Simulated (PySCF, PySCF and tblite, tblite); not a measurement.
# C₆H₅BrO: telling isomers apart by computed NMR, part 4 of 4

PySCF and tblite. Atoms count from 0. The steps go on from the part before.

## Step 23: Shieldings, isomer B, conformer 1: wB97X-D/pcSseg-1 in acetone

The job: settings as JSON, then the geometry in Å.

```
{"job": {"xc": "wB97X-D", "basis": "pcSseg-1", "solvent": "acetone", "kind": "nmr", "pop": false}, "charge": 0, "multiplicity": 1}
O      2.309553    -0.815223    -0.146633
C      1.018352    -0.429109    -0.079792
C      0.005525    -1.362500    -0.282280
C     -1.320526    -0.963537    -0.213122
C     -1.646489     0.359513     0.056598
C     -0.640152     1.295426     0.259541
C      0.682567     0.898052     0.190522
Br     2.118098     2.136111     0.459611
H      2.870314    -0.031759     0.020488
H      0.273567    -2.390721    -0.491678
H     -2.107259    -1.692337    -0.371279
H     -2.683999     0.667232     0.109857
H     -0.883939     2.329338     0.470438
```

What it wrote:

```text
coarse grid: 55952 points
cycle   1  E = -2880.5881811321  dE =  5.698e-01  |g| = 9.106e-01  |ddm| = 3.813e+00
cycle   2  E = -2880.5844232300  dE =  3.758e-03  |g| = 7.689e-01  |ddm| = 1.145e+00
cycle   3  E = -2880.6742625196  dE = -8.984e-02  |g| = 1.621e-01  |ddm| = 6.936e-01
cycle   4  E = -2880.6790423334  dE = -4.780e-03  |g| = 3.767e-02  |ddm| = 1.331e-01
cycle   5  E = -2880.6792346955  dE = -1.924e-04  |g| = 7.286e-03  |ddm| = 4.058e-02
cycle   6  E = -2880.6792503551  dE = -1.566e-05  |g| = 1.958e-03  |ddm| = 1.619e-02
cycle   7  E = -2880.6792518104  dE = -1.455e-06  |g| = 7.890e-04  |ddm| = 4.033e-03
final grid: 118392 points
cycle   8  E = -2880.6791045498  dE = -1.861e-06  |g| = 1.127e-03  |ddm| = 4.776e-03
cycle   9  E = -2880.6791046504  dE = -1.006e-07  |g| = 9.298e-04  |ddm| = 1.615e-03
cycle  10  E = -2880.6791048263  dE = -1.759e-07  |g| = 1.376e-04  |ddm| = 7.263e-04
cycle  11  E = -2880.6791048333  dE = -7.020e-09  |g| = 5.799e-05  |ddm| = 1.826e-04
cycle  12  E = -2880.6791048356  dE = -2.320e-09  |g| = 1.735e-05  |ddm| = 1.321e-04
cycle  13  E = -2880.6791048359  dE = -3.024e-10  |g| = 9.895e-06  |ddm| = 5.031e-05
converged SCF energy = -2880.6791048359

GIAO shielding tensors (ppm)
atom      isotropic    diamagn.    paramagn.     s11        s22        s33       span
  0 O      206.080     388.877    -182.797    166.109    222.152    229.978     63.869
  1 C       25.085     249.069    -223.984    -65.350     15.474    125.132    190.482
  2 C       65.920     253.422    -187.502    -20.942     50.502    168.201    189.143
  3 C       47.179     253.433    -206.255    -63.703     28.475    176.764    240.467
  4 C       58.985     254.066    -195.080    -45.952     47.638    175.269    221.221
  5 C       45.970     249.730    -203.759    -56.488     37.913    156.486    212.973
  6 C       59.120     258.126    -199.006    -13.902     86.667    104.596    118.498
  7 Br    2236.908    3122.433    -885.526   1737.907   2066.598   2906.218   1168.310
  8 H       24.906      31.873      -6.967     12.678     25.816     36.226     23.548
  9 H       24.162      29.467      -5.305     20.013     24.830     27.642      7.629
 10 H       23.851      29.634      -5.783     20.529     24.845     26.179      5.649
 11 H       24.323      29.704      -5.381     20.717     25.481     26.770      6.053
 12 H       23.750      29.797      -6.047     18.655     22.939     29.657     11.002
```

Wall time 34 s (1 thread of Arm Neoverse V2, shared host).

Key values: HOMO -8.56 eV, LUMO 1.10 eV; dipole 1.43 D.

## Step 24: Single-point energy, isomer B, conformer 1: revPBE/def2-SVP in acetone

The job, as its differences from that of step 23:

```diff
@@ -1,2 +1,2 @@
-{"job": {"xc": "wB97X-D", "basis": "pcSseg-1", "solvent": "acetone", "kind": "nmr", "pop": false}, "charge": 0, "multiplicity": 1}
+{"job": {"xc": "revPBE", "basis": "def2-SVP", "solvent": "acetone", "kind": "sp"}, "charge": 0, "multiplicity": 1}
 O      2.309553    -0.815223    -0.146633
```

What it wrote:

```text
coarse grid: 55952 points
cycle   1  E = -2880.0888548291  dE =  1.026e-01  |g| = 7.062e-01  |ddm| = 5.058e+00
cycle   2  E = -2879.8565727225  dE =  2.323e-01  |g| = 1.263e+00  |ddm| = 2.145e+00
cycle   3  E = -2880.1833912868  dE = -3.268e-01  |g| = 2.152e-01  |ddm| = 1.529e+00
cycle   4  E = -2880.1941204958  dE = -1.073e-02  |g| = 6.693e-02  |ddm| = 3.008e-01
cycle   5  E = -2880.1951925773  dE = -1.072e-03  |g| = 2.566e-02  |ddm| = 1.049e-01
cycle   6  E = -2880.1953365035  dE = -1.439e-04  |g| = 9.594e-03  |ddm| = 3.575e-02
cycle   7  E = -2880.1953615038  dE = -2.500e-05  |g| = 3.259e-03  |ddm| = 1.529e-02
cycle   8  E = -2880.1953638402  dE = -2.336e-06  |g| = 6.790e-04  |ddm| = 3.996e-03
final grid: 118392 points
cycle   9  E = -2880.1953700938  dE =  2.830e-07  |g| = 1.297e-03  |ddm| = 3.439e-03
cycle  10  E = -2880.1953686783  dE =  1.416e-06  |g| = 2.627e-03  |ddm| = 4.193e-03
cycle  11  E = -2880.1953705050  dE = -1.827e-06  |g| = 3.132e-04  |ddm| = 2.960e-03
cycle  12  E = -2880.1953705325  dE = -2.754e-08  |g| = 2.973e-05  |ddm| = 3.729e-04
cycle  13  E = -2880.1953705327  dE = -2.256e-10  |g| = 7.910e-06  |ddm| = 4.322e-05
converged SCF energy = -2880.1953705327
```

Run time: 8.7 s. Hardware: 1 thread of Arm Neoverse V2, shared host.

Key values: HOMO -5.47 eV, LUMO -1.22 eV; dipole 0.85 D.

## Step 25: Shieldings, isomer B, conformer 2: wB97X-D/pcSseg-1 in acetone

The job: settings as JSON, then the geometry in Å.

```
{"job": {"xc": "wB97X-D", "basis": "pcSseg-1", "solvent": "acetone", "kind": "nmr", "pop": false}, "charge": 0, "multiplicity": 1}
O     -2.298570    -0.783232    -0.358118
C     -1.024200    -0.360504    -0.160432
C      0.026687    -1.260417    -0.009093
C      1.318550    -0.792241     0.191710
C      1.565071     0.571976     0.242072
C      0.516850     1.471426     0.091105
C     -0.772848     1.011080    -0.109401
Br    -2.216009     2.236814    -0.317612
H     -2.351152    -1.748189    -0.374915
H     -0.176102    -2.325470    -0.049931
H      2.132475    -1.498535     0.308768
H      2.572114     0.939997     0.398697
H      0.702745     2.537782     0.129421
```

What it wrote:

```text
coarse grid: 55952 points
cycle   1  E = -2880.5936331491  dE =  5.337e-01  |g| = 8.900e-01  |ddm| = 3.828e+00
cycle   2  E = -2880.5977312391  dE = -4.098e-03  |g| = 7.166e-01  |ddm| = 1.151e+00
cycle   3  E = -2880.6744259815  dE = -7.669e-02  |g| = 1.611e-01  |ddm| = 6.418e-01
cycle   4  E = -2880.6790874047  dE = -4.661e-03  |g| = 3.451e-02  |ddm| = 1.318e-01
cycle   5  E = -2880.6792469566  dE = -1.596e-04  |g| = 7.337e-03  |ddm| = 3.831e-02
cycle   6  E = -2880.6792612723  dE = -1.432e-05  |g| = 1.718e-03  |ddm| = 1.562e-02
cycle   7  E = -2880.6792624246  dE = -1.152e-06  |g| = 6.804e-04  |ddm| = 3.850e-03
final grid: 118392 points
cycle   8  E = -2880.6793170376  dE = -2.088e-06  |g| = 1.053e-03  |ddm| = 4.778e-03
cycle   9  E = -2880.6793171361  dE = -9.853e-08  |g| = 8.511e-04  |ddm| = 1.513e-03
cycle  10  E = -2880.6793172799  dE = -1.438e-07  |g| = 1.195e-04  |ddm| = 6.888e-04
cycle  11  E = -2880.6793172847  dE = -4.796e-09  |g| = 6.009e-05  |ddm| = 1.780e-04
cycle  12  E = -2880.6793172861  dE = -1.396e-09  |g| = 1.459e-05  |ddm| = 1.001e-04
cycle  13  E = -2880.6793172863  dE = -1.623e-10  |g| = 8.175e-06  |ddm| = 3.412e-05
converged SCF energy = -2880.6793172863

GIAO shielding tensors (ppm)
atom      isotropic    diamagn.    paramagn.     s11        s22        s33       span
  0 O      213.087     387.349    -174.262    169.707    225.793    243.762     74.055
  1 C       24.057     248.811    -224.754    -66.440     17.178    121.433    187.874
  2 C       64.232     257.886    -193.654    -23.537     56.810    159.421    182.958
  3 C       47.742     254.120    -206.379    -62.987     29.715    176.497    239.484
  4 C       58.737     254.021    -195.284    -47.204     47.805    175.611    222.815
  5 C       44.421     248.803    -204.382    -58.961     38.055    154.169    213.130
  6 C       61.362     255.503    -194.141    -13.676     77.370    120.391    134.066
  7 Br    2161.365    3120.256    -958.891   1693.941   1874.668   2915.487   1221.546
  8 H       25.980      30.078      -4.099     17.254     23.520     37.164     19.910
  9 H       24.289      31.336      -7.047     20.133     24.905     27.828      7.695
 10 H       23.950      30.100      -6.150     20.663     24.899     26.288      5.625
 11 H       24.332      29.730      -5.397     20.784     25.513     26.701      5.917
 12 H       23.776      29.555      -5.778     18.787     22.805     29.737     10.949
```

Wall time 34 s (1 thread of Arm Neoverse V2, shared host).

Key values: HOMO -8.52 eV, LUMO 1.13 eV; dipole 3.92 D.

## Step 26: Single-point energy, isomer B, conformer 2: revPBE/def2-SVP in acetone

The job, as its differences from that of step 25:

```diff
@@ -1,2 +1,2 @@
-{"job": {"xc": "wB97X-D", "basis": "pcSseg-1", "solvent": "acetone", "kind": "nmr", "pop": false}, "charge": 0, "multiplicity": 1}
+{"job": {"xc": "revPBE", "basis": "def2-SVP", "solvent": "acetone", "kind": "sp"}, "charge": 0, "multiplicity": 1}
 O     -2.298570    -0.783232    -0.358118
```

What it wrote:

```text
coarse grid: 55952 points
cycle   1  E = -2880.0925677981  dE =  8.170e-02  |g| = 6.908e-01  |ddm| = 5.101e+00
cycle   2  E = -2879.8916986326  dE =  2.009e-01  |g| = 1.198e+00  |ddm| = 2.108e+00
cycle   3  E = -2880.1839431997  dE = -2.922e-01  |g| = 2.040e-01  |ddm| = 1.464e+00
cycle   4  E = -2880.1933476896  dE = -9.404e-03  |g| = 6.373e-02  |ddm| = 2.761e-01
cycle   5  E = -2880.1943399449  dE = -9.923e-04  |g| = 2.294e-02  |ddm| = 9.964e-02
cycle   6  E = -2880.1944499555  dE = -1.100e-04  |g| = 9.332e-03  |ddm| = 3.237e-02
cycle   7  E = -2880.1944723627  dE = -2.241e-05  |g| = 3.421e-03  |ddm| = 1.543e-02
cycle   8  E = -2880.1944750896  dE = -2.727e-06  |g| = 6.914e-04  |ddm| = 4.358e-03
final grid: 118392 points
cycle   9  E = -2880.1945009148  dE =  3.005e-07  |g| = 1.318e-03  |ddm| = 3.548e-03
cycle  10  E = -2880.1944994674  dE =  1.447e-06  |g| = 2.661e-03  |ddm| = 4.277e-03
cycle  11  E = -2880.1945013359  dE = -1.868e-06  |g| = 3.252e-04  |ddm| = 3.018e-03
cycle  12  E = -2880.1945013654  dE = -2.948e-08  |g| = 3.147e-05  |ddm| = 3.909e-04
cycle  13  E = -2880.1945013656  dE = -2.483e-10  |g| = 7.322e-06  |ddm| = 4.515e-05
converged SCF energy = -2880.1945013656
```

Wall time 8.6 s (1 thread of Arm Neoverse V2, shared host).

In short: HOMO -5.44 eV, LUMO -1.19 eV; dipole 3.51 D.

## Step 27: The ensemble, isomer B: properties at wB97X-D/pcSseg-1 in acetone

The job: settings as JSON, then the geometry in Å.

```
{"job": {"study": "conf", "smiles": "Oc1ccccc1Br", "search": {"seed": 4661, "n_embed": 60, "ff_keep": 14, "window": 2.5, "nmax": 3, "temps": [250, 298.15, 350], "t_ref": 298.15, "order": 0.001}, "level": {"nmr": {"xc": "wB97X-D", "basis": "pcSseg-1", "solvent": "acetone"}, "sp": {"xc": "revPBE", "basis": "def2-SVP", "solvent": "acetone"}, "alter": {"geometry": "GFN1-xTB"}, "change": "wB97X-D/pcSseg-1; solvent acetone; energies revPBE/def2-SVP; GFN1-xTB geometries"}, "kind": "conf"}, "charge": 0, "multiplicity": 1}
O      2.309553    -0.815223    -0.146633
C      1.018352    -0.429109    -0.079792
C      0.005525    -1.362500    -0.282280
C     -1.320526    -0.963537    -0.213122
C     -1.646489     0.359513     0.056598
C     -0.640152     1.295426     0.259541
C      0.682567     0.898052     0.190522
Br     2.118098     2.136111     0.459611
H      2.870314    -0.031759     0.020488
H      0.273567    -2.390721    -0.491678
H     -2.107259    -1.692337    -0.371279
H     -2.683999     0.667232     0.109857
H     -0.883939     2.329338     0.470438
```

What it wrote:

```text
conformer  sym    E(xTB)   E(DFT)   G(298.15 K)  weight  dipole/D
    1     Cs      0.000    0.000    0.000   0.8127    0.848
    2     Cs      1.988    0.900    0.870   0.1873    3.511

mean shielding (ppm) by class
class atoms           250 K   298.15 K      350 K
  0 O  0            207.089    207.392    207.671
  1 C  1             24.937     24.893     24.852
  2 C  2             65.677     65.604     65.537
  3 C  3              47.26     47.284     47.306
  4 C  4              58.95     58.939     58.929
  5 C  5             45.747      45.68     45.618
  6 C  6             59.443      59.54     59.629
  7 Br 7           2226.032    2222.76   2219.755
  8 H  8             25.061     25.107      25.15
  9 H  9              24.18     24.186     24.191
 10 H  10            23.865      23.87     23.874
 11 H  11            24.324     24.325     24.325
 12 H  12            23.754     23.755     23.756
```

Wall time 85 s (1 thread of Arm Neoverse V2, shared host). This counts the runs that the step sums up.

Against the first level, at 298 K (shieldings, ppm; largest changes first):

| atoms | PBE0/pcSseg-1 | wB97X-D/pcSseg-1 in acetone | change |
| --- | --- | --- | --- |
| C3 | 51.9 | 47.3 | -4.6 |
| Br7 | 2219 | 2223 | +4 |
| O0 | 203.4 | 207.4 | +4.0 |
| C5 | 48.9 | 45.7 | -3.2 |
| C4 | 61.6 | 58.9 | -2.6 |
| C1 | 26.6 | 24.9 | -1.7 |
| H8 | 25.85 | 25.11 | -0.75 |
| C6 | 59.1 | 59.5 | +0.5 |
| H10 | 24.20 | 23.87 | -0.33 |
| H11 | 24.63 | 24.32 | -0.31 |

Weights: from PBE0/pcSseg-1 energies 1: 100 %, 2: 0 %; from revPBE/def2-SVP in acetone energies 1: 81 %, 2: 19 % (with a dispersion term where the level has one and the same thermal terms, so they don't follow from the SCF energies alone). Times: 1.7 min and 85 s.

## Step 28: Assigning the signals

The job: settings as JSON, then the geometry in Å.

```
{"job": {"study": "set", "relation": "regioisomers", "members": [{"smiles": "[OH:1][c:2]1[cH:3][cH:4][cH:5][c:6]([Br:7])[cH:8]1"}, {"smiles": "[OH:1][c:2]1[cH:3][cH:4][cH:5][cH:6][c:7]1[Br:8]"}, {"smiles": "[OH:1][c:2]1[cH:3][cH:4][c:5]([Br:6])[cH:7][cH:8]1"}], "charge": 0, "search": {"seed": 4661, "n_embed": 60, "ff_keep": 14, "window": 2.5, "nmax": 3, "temps": [250, 298.15, 350], "t_ref": 298.15, "order": 0.001}, "level": {"nmr": {"xc": "PBE0", "basis": "pcSseg-1"}, "j": {"xc": "B3LYP", "basis": {"default": "6-31G*", "H": "pcJ-1"}, "nuclei": ["H", "F", "P", "Si", "B"]}}, "dp4": {"C": [2.5, 10], "H": [0.12, 10]}, "second_levels": [{"nmr": {"xc": "wB97X", "basis": "pcSseg-1", "solvent": "acetone"}, "wide": true, "sp": {"xc": "B3LYP", "basis": "pcseg-1", "solvent": "acetone"}, "alter": {"geometry": "GFN1-xTB"}, "change": "wB97X/pcSseg-1; solvent acetone; energies B3LYP/pcseg-1; GFN1-xTB geometries"}, {"nmr": {"xc": "wB97X-D", "basis": "pcSseg-1", "solvent": "acetone"}, "wide": true, "sp": {"xc": "revPBE", "basis": "def2-SVP", "solvent": "acetone"}, "alter": {"geometry": "GFN1-xTB"}, "change": "wB97X-D/pcSseg-1; solvent acetone; energies revPBE/def2-SVP; GFN1-xTB geometries"}], "kind": "set"}, "charge": 0, "multiplicity": 1}
O      2.517379    -0.000843    -0.096018
C      1.164610     0.041601    -0.047407
C      0.538995     1.285587    -0.102886
C     -0.838261     1.367655    -0.056270
C     -1.615827     0.224866     0.045154
C     -0.981703    -1.002217     0.099247
Br    -2.023937    -2.592997     0.237478
C      0.396406    -1.112688     0.055229
H      2.827311    -0.913821    -0.050502
H      1.152208     2.168291    -0.182671
H     -1.318169     2.333204    -0.099420
H     -2.691727     0.286298     0.080786
H      0.868328    -2.084450     0.099553
```

What it wrote:

```text
isomer  G rel   conformers  SMILES
A     1.650      2   Oc1cccc(Br)c1
B     0.000      2   Oc1ccccc1Br
C     2.446      1   Oc1ccc(Br)cc1

signals of isomer A at the second level: probabilities [0.48289, 0.51647, 0.00064]

signals of isomer B at the second level: probabilities [0.03112, 0.96003, 0.00885]
```

The 3 candidates (regioisomers), with energies and dipoles from their ensembles above, at 298 K; shieldings at PBE0/pcSseg-1:

| isomer | SMILES | conformers | ΔE | ΔG | μ rms (D) |
| --- | --- | --- | --- | --- | --- |
| A | Oc1cccc(Br)c1 | 2 | 2.06 | 1.65 | 2.21 |
| B | Oc1ccccc1Br | 2 | 0.00 | 0.00 | 0.91 |
| C | Oc1ccc(Br)cc1 | 1 | 2.44 | 2.45 | 2.40 |

Energies in kcal/mol.

The signals of isomer A, computed at a second level (wB97X/pcSseg-1 in acetone on GFN1-xTB geometries), stand in for a spectrum. The test takes 6 C values, 4 H values (hydrogens on carbon alone). Each candidate's shieldings are matched to them as sorted lists by a straight-line fit, or by a shift alone where signals are few or close (slope 1; a small slope inflates the errors), and the errors are weighed by Student-t tails (C: width 2.5 ppm, H: width 0.12 ppm).

| candidate | C slope | C mean error | C largest | H slope | H mean error | H largest | P(C) | P(H) | P(all) |
| --- | --- | --- | --- | --- | --- | --- | --- | --- | --- |
| A | 1.01 | 1.5 | 3.6 | 0.87 | 0.12 | 0.21 | 41.3 | 53.2 | 48.3 |
| B | 0.84 | 1.5 | 2.3 | 0.87 | 0.12 | 0.22 | 50.5 | 46.5 | 51.6 |
| C | 0.94 | 2.0 | 4.6 | 1.06 | 0.22 | 0.43 | 8.3 | 0.4 | 0.1 |

Errors in ppm, probabilities in per cent.

The signals of isomer B, computed at a second level (wB97X-D/pcSseg-1 in acetone on GFN1-xTB geometries), stand in for a spectrum. The test takes 6 C values, 4 H values (hydrogens on carbon alone). Each candidate's shieldings are matched to them as sorted lists by a straight-line fit, or by a shift alone where signals are few or close (slope 1; a small slope inflates the errors), and the errors are weighed by Student-t tails (C: width 2.5 ppm, H: width 0.12 ppm).

| candidate | C slope | C mean error | C largest | H slope | H mean error | H largest | P(C) | P(H) | P(all) |
| --- | --- | --- | --- | --- | --- | --- | --- | --- | --- |
| A | 1.14 | 2.2 | 4.0 | 0.93 | 0.07 | 0.10 | 7.6 | 19.9 | 3.1 |
| B | 0.95 | 1.4 | 2.6 | 0.98 | 0.05 | 0.07 | 90.8 | 51.6 | 96.0 |
| C | 1.04 | 2.4 | 6.2 | 1.49 | 0.06 | 0.09 | 1.5 | 28.5 | 0.9 |

Errors in ppm, probabilities in per cent.

## Step 29: Outcome

The summary covers parts 1 to 4.

```
                                                         quantity                                                 value
                                             conformers, isomer A   2; the first in weight is no. 1 (Cs), 53 % at 298 K
                                root-mean-square dipole, isomer A                                                2.21 D
               averaged $^{13}$C shifts, isomer A (PBE0/pcSseg-1)          164.0, 145.6, 135.8, 128.9, 122.8, 117.6 ppm
                averaged $^{1}$H shifts, isomer A (PBE0/pcSseg-1)                      7.44, 7.22, 7.10, 6.82, 4.36 ppm
                                             conformers, isomer B  2; the first in weight is no. 1 (Cs), 100 % at 298 K
                                root-mean-square dipole, isomer B                                                0.91 D
               averaged $^{13}$C shifts, isomer B (PBE0/pcSseg-1)          160.4, 138.1, 135.1, 127.9, 125.4, 121.2 ppm
                averaged $^{1}$H shifts, isomer B (PBE0/pcSseg-1)                      7.71, 7.52, 7.33, 7.09, 5.86 ppm
                                             conformers, isomer C  1; the first in weight is no. 1 (Cs), 100 % at 298 K
                                root-mean-square dipole, isomer C                                                2.40 D
               averaged $^{13}$C shifts, isomer C (PBE0/pcSseg-1)                        162.8, 139.0, 133.2, 120.1 ppm
                averaged $^{1}$H shifts, isomer C (PBE0/pcSseg-1)                                  7.61, 6.90, 4.28 ppm
                                            lowest in free energy                                              isomer B
  signals of A (wB97X/pcSseg-1 in acetone on GFN1-xTB geometries)                                      best fit B, 52 %
signals of B (wB97X-D/pcSseg-1 in acetone on GFN1-xTB geometries)                                      best fit B, 96 %
```

What this shows: Conformer 1 leads for isomer A with 53 % at 298 K, and its share goes from 54 % at 250 K to 53 % at 350 K. Among conformers of isomer A over 5 %, H9 differs by 0.48 ppm, while the average moves by 0.00 ppm from 250 to 350 K. Protons on O, N, S or Se exchange and bind to solvent, so their values hold for the lone molecule only. Spin-orbit coupling is left out, which matters at and beside the heavy atoms. At 298 K conformer 1 holds 100 % of the ensemble for isomer B (100 % at 250 K, 99 % at 350 K). The search found one conformer for isomer C in the window, so the averages are its own values. Between PBE0/pcSseg-1 and wB97X/pcSseg-1 in acetone, Br6 of isomer A changes most, by 61 ppm of raw shielding (the geometries differ too); the energies behind both averages, dispersion terms included where typed, rank the same conformer first. Between PBE0/pcSseg-1 and wB97X-D/pcSseg-1 in acetone, C3 of isomer B changes most, by 4.6 ppm of raw shielding (the geometries differ too); the energies behind both averages, dispersion terms included where typed, rank the same conformer first. The test prefers B (52 %) although the signals are those of A, which is no clear verdict. The test names the right isomer, B, with 96 %. The stand-in spectrum is computed, so it shares conformers and some errors with the candidates; a measured one would test harder.
